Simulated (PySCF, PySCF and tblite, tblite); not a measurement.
# C4H10GeO: a path driven as ring inversion, and NMR exchange

Aim: the barrier and rate of ring inversion in C4H10GeO (`C1CO[CH2][GeH2][CH2]1`), and what it does to NMR lines.

Programs: PySCF 2.14.0 with density-fitted response routines of our own, and tblite 0.8.0. All values are computed, except where a source is named. Atoms count from 0 throughout.

### Step 1. The molecule as given

16 atoms, charge 0, multiplicity 1; geometry from: force field or distance geometry start.

Bonds of the start (Å): C0–C1 1.55, C0–C5 1.52, C0–H6 1.11, C0–H7 1.11, C1–H8 1.13, C1–H9 1.11, C1–O2 1.42, C3–Ge4 1.95, C3–H10 1.12, C3–H11 1.10, C5–H14 1.10, C5–H15 1.12, Ge4–C5 1.94, Ge4–H12 1.55, Ge4–H13 1.55, O2–C3 1.40.

### Step 2. GFN2-xTB relaxation, start minimum

The job: settings as JSON, then the geometry in Å.

```
{"job": {"xc": "GFN2-xTB", "basis": "xTB", "kind": "relax"}, "charge": 0, "multiplicity": 1}
C     -0.994600    -0.963000    -0.422900
C     -1.469200     0.428800     0.059500
O     -0.691100     1.459400    -0.519200
C      0.534600     1.629000     0.137700
Ge     1.637200     0.034000    -0.084000
C      0.331400    -1.375300     0.188400
H     -0.919600    -0.947500    -1.534600
H     -1.762200    -1.712500    -0.141000
H     -1.461000     0.470400     1.184200
H     -2.523800     0.561400    -0.243000
H      0.385900     1.831400     1.226900
H      1.068800     2.482400    -0.293800
H      2.159900    -0.020100    -1.537700
H      2.788300    -0.027600     0.947200
H      0.694700    -2.305800    -0.274500
H      0.213000    -1.536100     1.295400
```

Launch:

```sh
> OMP_NUM_THREADS=1 python ens_run.py task.json out
```

One launch serves the whole session.

Output:

```text
step      E/eV     max force
  0    -534.04090    1.085
  1    -534.11812    0.526
  2    -534.15674    0.411
  3    -534.17386    0.350
  4    -534.18834    0.313
  5    -534.19781    0.247
  6    -534.20755    0.321
  7    -534.21359    0.229
  8    -534.21660    0.102
  9    -534.21774    0.068
 10    -534.21837    0.061
 11    -534.21887    0.055
 12    -534.21932    0.038
 13    -534.21965    0.042
 14    -534.21987    0.032
 15    -534.22004    0.027
 16    -534.22017    0.027
 17    -534.22030    0.030
 18    -534.22042    0.027
 19    -534.22055    0.030
 20    -534.22068    0.030
 21    -534.22080    0.023
 22    -534.22091    0.023
 23    -534.22102    0.024
 24    -534.22115    0.026
 25    -534.22129    0.035
 26    -534.22143    0.037
 27    -534.22157    0.030
 28    -534.22170    0.025
 29    -534.22181    0.025
 30    -534.22190    0.021
 31    -534.22198    0.020
 32    -534.22205    0.018
 33    -534.22213    0.019
 34    -534.22220    0.029
 35    -534.22228    0.031
 36    -534.22235    0.022
 37    -534.22240    0.015
 38    -534.22244    0.016
 39    -534.22247    0.024
 40    -534.22252    0.025
 41    -534.22256    0.018
 42    -534.22260    0.016
 43    -534.22263    0.017
 44    -534.22267    0.021
 45    -534.22270    0.017
 46    -534.22273    0.013
 47    -534.22275    0.011
 48    -534.22277    0.013
 49    -534.22279    0.015
 50    -534.22280    0.009
 51    -534.22282    0.008
 52    -534.22283    0.008
 53    -534.22284    0.010
 54    -534.22286    0.011
 55    -534.22288    0.013
 56    -534.22290    0.013
 57    -534.22293    0.014
 58    -534.22296    0.020
 59    -534.22299    0.017
 60    -534.22300    0.008
 61    -534.22301    0.006
 62    -534.22301    0.007
 63    -534.22302    0.009
 64    -534.22303    0.009
 65    -534.22303    0.006
 66    -534.22304    0.005
 67    -534.22305    0.007
 68    -534.22305    0.008
 69    -534.22306    0.006
 70    -534.22306    0.003
 71    -534.22306    0.003
```

The energy fell by 0.182 eV, and the atoms moved 0.08 Å (root mean square).

### Step 3. Relaxed scan, ring torsion 2 driven

The job: settings as JSON, then the geometry in Å.

```
{"job": {"xc": "GFN2-xTB", "basis": "xTB", "coordinate": [["t", [1, 2, 3, 4], 1.0]], "kind": "drive"}, "charge": 0, "multiplicity": 1}
C     -0.989487    -0.974430    -0.423774
C     -1.462215     0.403782     0.046803
O     -0.701717     1.473321    -0.462755
C      0.544975     1.649247     0.180640
Ge     1.661548     0.027963    -0.118023
C      0.327956    -1.391478     0.227731
H     -0.867317    -0.933920    -1.508764
H     -1.771375    -1.704656    -0.198068
H     -1.472505     0.439046     1.147152
H     -2.477926     0.582683    -0.318437
H      0.392176     1.829214     1.254961
H      0.973768     2.553823    -0.251211
H      2.153340    -0.029018    -1.537168
H      2.859825    -0.053527     0.794185
H      0.638076    -2.366933    -0.150765
H      0.183279    -1.496172     1.306084
```

Output:

```text
point  coordinate     E/eV
  0     49.500     -534.18953
  1     35.700     -534.11999
  2     21.500     -534.04968
  3      7.100     -534.01925
  4     -7.000     -534.01658
  5    -21.000     -534.02190
  6    -34.800     -534.01438
  7    -48.800     -533.99640
  8    -63.700     -534.07762
```

The highest point is number 7, 4.5 kcal/mol above the first.

### Step 4. Relaxed scan, ring torsion 5 driven

The job: settings as JSON, then the geometry in Å.

```
{"job": {"xc": "GFN2-xTB", "basis": "xTB", "coordinate": [["t", [4, 5, 0, 1], 1.0]], "kind": "drive"}, "charge": 0, "multiplicity": 1}
C     -0.910656    -0.864947    -0.482178
C     -1.508492     0.328342     0.280095
O     -0.580337     1.179239     0.905755
C      0.479585     1.600986     0.063178
Ge     1.716430     0.036099    -0.011404
C      0.355371    -1.390666     0.189536
H     -0.670027    -0.563025    -1.506699
H     -1.676067    -1.641834    -0.543351
H     -2.134585    -0.031144     1.101329
H     -2.140104     0.912326    -0.410017
H      0.915554     2.473808     0.548436
H      0.099470     1.912984    -0.916334
H      2.482192    -0.075142    -1.310957
H      2.725442     0.047239     1.104434
H      0.657596    -2.332927    -0.267473
H      0.161962    -1.581888     1.245467
```

Output:

```text
point  coordinate     E/eV
  0    -54.400     -534.08404
  1    -41.000     -533.99834
  2    -27.100     -533.91762
  3    -13.100     -534.02295
  4      0.700     -534.01180
  5     14.800     -534.03807
  6     28.700     -534.11052
  7     42.000     -534.18246
  8     55.100     -534.22274
```

The highest point is number 2, 3.8 kcal/mol above the first.

### Step 5. Nudged elastic band, leg 1

The job: settings as JSON, then the geometry in Å.

```
{"job": {"xc": "GFN2-xTB", "basis": "xTB", "kind": "neb"}, "charge": 0, "multiplicity": 1}
C     -0.989487    -0.974430    -0.423774
C     -1.462215     0.403782     0.046803
O     -0.701717     1.473321    -0.462755
C      0.544975     1.649247     0.180640
Ge     1.661548     0.027963    -0.118023
C      0.327956    -1.391478     0.227731
H     -0.867317    -0.933920    -1.508764
H     -1.771375    -1.704656    -0.198068
H     -1.472505     0.439046     1.147152
H     -2.477926     0.582683    -0.318437
H      0.392176     1.829214     1.254961
H      0.973768     2.553823    -0.251211
H      2.153340    -0.029018    -1.537168
H      2.859825    -0.053527     0.794185
H      0.638076    -2.366933    -0.150765
H      0.183279    -1.496172     1.306084
```

Output:

```text
image   E - E0 / eV
  0       0.0000
  1       0.0181
  2       0.0594
  3       0.1303
  4       0.1941
  5       0.2076
  6       0.1977
```

The highest point is number 5, 4.8 kcal/mol above the first.

### Step 6. Saddle search, leg 1

The job: settings as JSON, then the geometry in Å.

```
{"job": {"xc": "GFN2-xTB", "basis": "xTB", "kind": "saddle"}, "charge": 0, "multiplicity": 1}
C     -1.024096    -0.851579    -0.480360
C     -1.403327     0.319691     0.431649
O     -0.895039     1.565814     0.024144
C      0.502447     1.652027    -0.200995
Ge     1.584284     0.032730     0.228657
C      0.309032    -1.463648    -0.049746
H     -0.959002    -0.481093    -1.505736
H     -1.812428    -1.606276    -0.447756
H     -1.076043     0.092822     1.461192
H     -2.486522     0.467567     0.438721
H      0.865466     2.527516     0.349978
H      0.657759     1.870452    -1.267792
H      2.767891     0.003308    -0.701833
H      2.140935     0.060784     1.629771
H      0.661077    -2.178697    -0.793795
H      0.167565    -2.011418     0.883902
```

Output:

```text
step      E/eV     max force
  0    -534.01547   0.0159
  1    -534.01708   0.1006
  2    -534.01632   0.0164
  3    -534.01729   0.0097
  4    -534.01754   0.0107
  5    -534.01756   0.0017
lowest wavenumbers (cm-1): -103.6 112.9 249.4 315.2 374.5 398.1
```

Point group C1; 1 imaginary mode, 104i cm⁻¹, carried by C3, O2, H11, H10. Steps downhill from it reached both ends.

### Step 7. Nudged elastic band, leg 2

The job: settings as JSON, then the geometry in Å.

```
{"job": {"xc": "GFN2-xTB", "basis": "xTB", "kind": "neb"}, "charge": 0, "multiplicity": 1}
C     -1.029542    -0.799063    -0.485733
C     -1.379340     0.336517     0.480022
O     -0.843727     1.594833     0.138850
C      0.512714     1.610563    -0.264574
Ge     1.577154     0.029937     0.308080
C      0.308696    -1.442612    -0.112321
H     -0.988448    -0.392309    -1.497620
H     -1.824456    -1.547564    -0.462573
H     -1.045358     0.053236     1.493957
H     -2.459253     0.503846     0.509040
H      0.929914     2.556575     0.090933
H      0.561997     1.640020    -1.365547
H      2.854631    -0.008433    -0.487101
H      1.973902     0.058362     1.762287
H      0.664497    -2.076981    -0.924712
H      0.171259    -2.083928     0.759873
```

Output:

```text
image   E - E0 / eV
  0       0.0000
  1       0.0180
  2       0.0255
  3      -0.0389
  4      -0.0844
  5      -0.0970
  6      -0.0996
```

The highest point is number 2, 0.6 kcal/mol above the first.

### Step 8. Saddle search, leg 2

The job: settings as JSON, then the geometry in Å.

```
{"job": {"xc": "GFN2-xTB", "basis": "xTB", "kind": "saddle"}, "charge": 0, "multiplicity": 1}
C     -0.971357    -0.769563    -0.478993
C     -1.433086     0.321702     0.482368
O     -0.641171     1.500380     0.579338
C      0.512486     1.586091    -0.232692
Ge     1.673969     0.035468     0.213667
C      0.345248    -1.417374    -0.051238
H     -0.873157    -0.353569    -1.484771
H     -1.764930    -1.519606    -0.512828
H     -1.489301    -0.103190     1.494242
H     -2.443300     0.645025     0.196136
H      0.957782     2.548374     0.022693
H      0.253463     1.616266    -1.299032
H      2.914005    -0.111461    -0.634134
H      2.102773     0.128910     1.650739
H      0.666088    -2.126438    -0.815777
H      0.190488    -1.981017     0.870282
```

Output:

```text
step      E/eV     max force
  0    -533.99990   0.0432
  1    -534.00102   0.1779
  2    -534.00008   0.0357
  3    -534.00135   0.0797
  4    -534.00032   0.0185
  5    -534.00102   0.0186
  6    -534.00204   0.0134
  7    -534.00256   0.0181
  8    -534.00258   0.0014
lowest wavenumbers (cm-1): -119.6 129.4 250.5 295.2 369.1 401.3
```

Point group C1; 1 imaginary mode, 120i cm⁻¹, carried by O2, C1, H8, H9. Steps downhill from it reached both ends.

### Step 9. Nudged elastic band, leg 3

The job: settings as JSON, then the geometry in Å.

```
{"job": {"xc": "GFN2-xTB", "basis": "xTB", "kind": "neb"}, "charge": 0, "multiplicity": 1}
C     -0.910656    -0.864947    -0.482178
C     -1.508492     0.328342     0.280095
O     -0.580337     1.179239     0.905755
C      0.479585     1.600986     0.063178
Ge     1.716430     0.036099    -0.011404
C      0.355371    -1.390666     0.189536
H     -0.670027    -0.563025    -1.506699
H     -1.676067    -1.641834    -0.543351
H     -2.134585    -0.031144     1.101329
H     -2.140104     0.912326    -0.410017
H      0.915554     2.473808     0.548436
H      0.099470     1.912984    -0.916334
H      2.482192    -0.075142    -1.310957
H      2.725442     0.047239     1.104434
H      0.657596    -2.332927    -0.267473
H      0.161962    -1.581888     1.245467
```

Output:

```text
image   E - E0 / eV
  0       0.0000
  1       0.0555
  2       0.0904
  3       0.0760
  4       0.0993
  5       0.0425
  6      -0.0980
```

The highest point is number 4, 2.3 kcal/mol above the first.

### Step 10. Saddle search, leg 3

The job: settings as JSON, then the geometry in Å.

```
{"job": {"xc": "GFN2-xTB", "basis": "xTB", "kind": "saddle"}, "charge": 0, "multiplicity": 1}
C     -1.053130    -1.116732    -0.143756
C     -1.393675     0.376958    -0.216946
O     -0.828238     1.133240     0.829363
C      0.441326     1.656882     0.498695
Ge     1.598840     0.172408    -0.177248
C      0.434657    -1.401078     0.122397
H     -1.365170    -1.567477    -1.087200
H     -1.648199    -1.570221     0.651743
H     -2.478311     0.505223    -0.141894
H     -1.065314     0.783789    -1.184849
H      0.831403     2.097449     1.416839
H      0.330513     2.463705    -0.240143
H      1.977914     0.377175    -1.625063
H      2.891492     0.020007     0.578820
H      0.760324    -2.266971    -0.455006
H      0.565569    -1.664358     1.174248
```

Output:

```text
step      E/eV     max force
  0    -534.02577   0.0222
  1    -534.01937   0.0765
  2    -534.02327   0.0251
  3    -534.02083   0.0308
  4    -534.01865   0.0334
  5    -534.01678   0.0300
  6    -534.01485   0.0281
  7    -534.01328   0.0794
  8    -534.01417   0.0100
  9    -534.01363   0.0254
 10    -534.01390   0.0051
 11    -534.01368   0.0051
 12    -534.01364   0.0047
 13    -534.01364   0.0000
lowest wavenumbers (cm-1): -110.0 110.6 262.8 288.7 390.2 404.2
```

Point group C1; 1 imaginary mode, 110i cm⁻¹, carried by C5, H15, H14, C0. Steps downhill from it reached both ends.

### Step 11. Shieldings, start: PBE0/pcSseg-1

The job: settings as JSON, then the geometry in Å.

```
{"job": {"kind": "nmr", "xc": "PBE0", "basis": "pcSseg-1", "pop": false}, "charge": 0, "multiplicity": 1}
C     -0.989487    -0.974430    -0.423774
C     -1.462215     0.403782     0.046803
O     -0.701717     1.473321    -0.462755
C      0.544975     1.649247     0.180640
Ge     1.661548     0.027963    -0.118023
C      0.327956    -1.391478     0.227731
H     -0.867317    -0.933920    -1.508764
H     -1.771375    -1.704656    -0.198068
H     -1.472505     0.439046     1.147152
H     -2.477926     0.582683    -0.318437
H      0.392176     1.829214     1.254961
H      0.973768     2.553823    -0.251211
H      2.153340    -0.029018    -1.537168
H      2.859825    -0.053527     0.794185
H      0.638076    -2.366933    -0.150765
H      0.183279    -1.496172     1.306084
```

Output:

```text
coarse grid: 58040 points
cycle   1  E = -2309.7629155730  dE = -4.650e-02  |g| = 1.000e+00  |ddm| = 3.552e+00
cycle   2  E = -2309.6578583241  dE =  1.051e-01  |g| = 1.206e+00  |ddm| = 1.478e+00
cycle   3  E = -2309.8592424032  dE = -2.014e-01  |g| = 1.947e-01  |ddm| = 1.088e+00
cycle   4  E = -2309.8655414946  dE = -6.299e-03  |g| = 6.518e-02  |ddm| = 1.677e-01
cycle   5  E = -2309.8660735677  dE = -5.321e-04  |g| = 1.032e-02  |ddm| = 4.899e-02
cycle   6  E = -2309.8660948643  dE = -2.130e-05  |g| = 3.118e-03  |ddm| = 1.108e-02
cycle   7  E = -2309.8660970187  dE = -2.154e-06  |g| = 7.042e-04  |ddm| = 3.068e-03
final grid: 122800 points
cycle   8  E = -2309.8661412426  dE = -1.418e-08  |g| = 8.442e-04  |ddm| = 2.253e-03
cycle   9  E = -2309.8661411351  dE =  1.074e-07  |g| = 1.102e-03  |ddm| = 1.612e-03
cycle  10  E = -2309.8661414020  dE = -2.669e-07  |g| = 6.184e-05  |ddm| = 8.939e-04
cycle  11  E = -2309.8661414028  dE = -7.199e-10  |g| = 1.876e-05  |ddm| = 6.924e-05
converged SCF energy = -2309.8661414028

GIAO shielding tensors (ppm)
atom      isotropic    diamagn.    paramagn.     s11        s22        s33       span
  0 C      156.021     248.289     -92.268    142.390    160.982    164.690     22.300
  1 C      111.306     244.652    -133.345     86.526     99.200    148.193     61.667
  2 O      301.783     395.357     -93.574    237.801    299.516    368.033    130.232
  3 C      121.958     246.585    -124.627     87.544     96.277    182.054     94.510
  4 Ge    1529.761    2754.962   -1225.201   1451.182   1550.020   1588.080    136.899
  5 C      174.435     248.991     -74.557    159.705    178.876    184.723     25.018
  6 H       29.900      30.834      -0.934     26.596     27.828     35.274      8.678
  7 H       29.924      29.932      -0.009     24.627     27.931     37.213     12.586
  8 H       28.588      30.489      -1.902     24.175     28.395     33.194      9.020
  9 H       27.638      29.026      -1.387     22.546     27.107     33.262     10.716
 10 H       27.834      29.514      -1.679     22.187     27.953     33.363     11.176
 11 H       27.341      28.787      -1.445     22.458     26.600     32.966     10.509
 12 H       27.853      29.291      -1.438     22.032     22.218     39.308     17.276
 13 H       27.951      28.894      -0.943     21.404     22.365     40.084     18.680
 14 H       30.335      29.810       0.524     25.101     27.501     38.402     13.300
 15 H       30.576      30.781      -0.205     26.675     28.288     36.766     10.091
```

Run time: 12 s. Hardware: 1 thread of AMD EPYC 9R45, shared host; peak memory 0.77 GiB.

This run: HOMO -6.72 eV, LUMO 1.26 eV; dipole 1.32 D.

### Step 12. Shieldings, saddle of leg 2: PBE0/pcSseg-1

The job: settings as JSON, then the geometry in Å.

```
{"job": {"kind": "nmr", "xc": "PBE0", "basis": "pcSseg-1", "pop": false}, "charge": 0, "multiplicity": 1}
C     -0.972150    -0.771955    -0.494550
C     -1.443129     0.316541     0.466491
O     -0.725785     1.544933     0.472437
C      0.509877     1.594878    -0.207116
Ge     1.657941     0.030044     0.229928
C      0.329228    -1.423546    -0.025838
H     -0.844641    -0.348730    -1.492848
H     -1.764420    -1.522544    -0.556067
H     -1.419670    -0.088694     1.489606
H     -2.481239     0.585368     0.234142
H      0.953688     2.545490     0.092823
H      0.355995     1.642396    -1.296236
H      2.838981    -0.063959    -0.701671
H      2.195059     0.075377     1.634420
H      0.658861    -2.162546    -0.757048
H      0.151405    -1.953053     0.911526
```

Output:

```text
coarse grid: 58040 points
cycle   1  E = -2309.7529986646  dE = -5.494e-02  |g| = 1.006e+00  |ddm| = 3.560e+00
cycle   2  E = -2309.6498820607  dE =  1.031e-01  |g| = 1.209e+00  |ddm| = 1.438e+00
cycle   3  E = -2309.8511832618  dE = -2.013e-01  |g| = 1.875e-01  |ddm| = 1.043e+00
cycle   4  E = -2309.8569781886  dE = -5.795e-03  |g| = 6.449e-02  |ddm| = 1.544e-01
cycle   5  E = -2309.8575041762  dE = -5.260e-04  |g| = 1.016e-02  |ddm| = 4.728e-02
cycle   6  E = -2309.8575247413  dE = -2.057e-05  |g| = 3.024e-03  |ddm| = 1.086e-02
cycle   7  E = -2309.8575267690  dE = -2.028e-06  |g| = 6.974e-04  |ddm| = 2.946e-03
final grid: 122800 points
cycle   8  E = -2309.8576208895  dE = -1.951e-08  |g| = 8.181e-04  |ddm| = 2.118e-03
cycle   9  E = -2309.8576207874  dE =  1.021e-07  |g| = 1.066e-03  |ddm| = 1.563e-03
cycle  10  E = -2309.8576210411  dE = -2.538e-07  |g| = 5.636e-05  |ddm| = 8.648e-04
cycle  11  E = -2309.8576210417  dE = -5.916e-10  |g| = 1.801e-05  |ddm| = 6.277e-05
converged SCF energy = -2309.8576210417

GIAO shielding tensors (ppm)
atom      isotropic    diamagn.    paramagn.     s11        s22        s33       span
  0 C      162.582     249.448     -86.867    155.975    163.527    168.244     12.269
  1 C      115.662     243.217    -127.555     94.127    102.705    150.155     56.028
  2 O      337.790     394.224     -56.434    288.329    314.476    410.566    122.237
  3 C      134.514     245.973    -111.459     98.808    117.119    187.614     88.807
  4 Ge    1504.778    2754.928   -1250.150   1444.099   1477.392   1592.843    148.744
  5 C      176.800     249.162     -72.362    162.310    177.998    190.092     27.782
  6 H       29.485      31.481      -1.996     26.524     27.296     34.634      8.110
  7 H       30.076      29.906       0.170     24.296     27.988     37.944     13.648
  8 H       27.965      30.134      -2.169     23.625     27.130     33.139      9.515
  9 H       27.494      28.775      -1.281     22.035     27.175     33.271     11.236
 10 H       27.677      28.494      -0.817     22.771     27.038     33.221     10.450
 11 H       27.543      29.803      -2.260     22.653     26.446     33.530     10.877
 12 H       27.763      28.985      -1.222     21.400     22.058     39.831     18.431
 13 H       27.632      29.032      -1.400     21.370     22.148     39.377     18.007
 14 H       30.355      29.968       0.387     25.079     27.690     38.296     13.217
 15 H       30.766      30.534       0.232     25.795     28.578     37.924     12.129
```

It took 12 s on 1 thread of AMD EPYC 9R45, shared host; peak memory 0.79 GiB.

Key values: HOMO -6.71 eV, LUMO 1.07 eV; dipole 1.55 D.

[end of part 1 of 3]
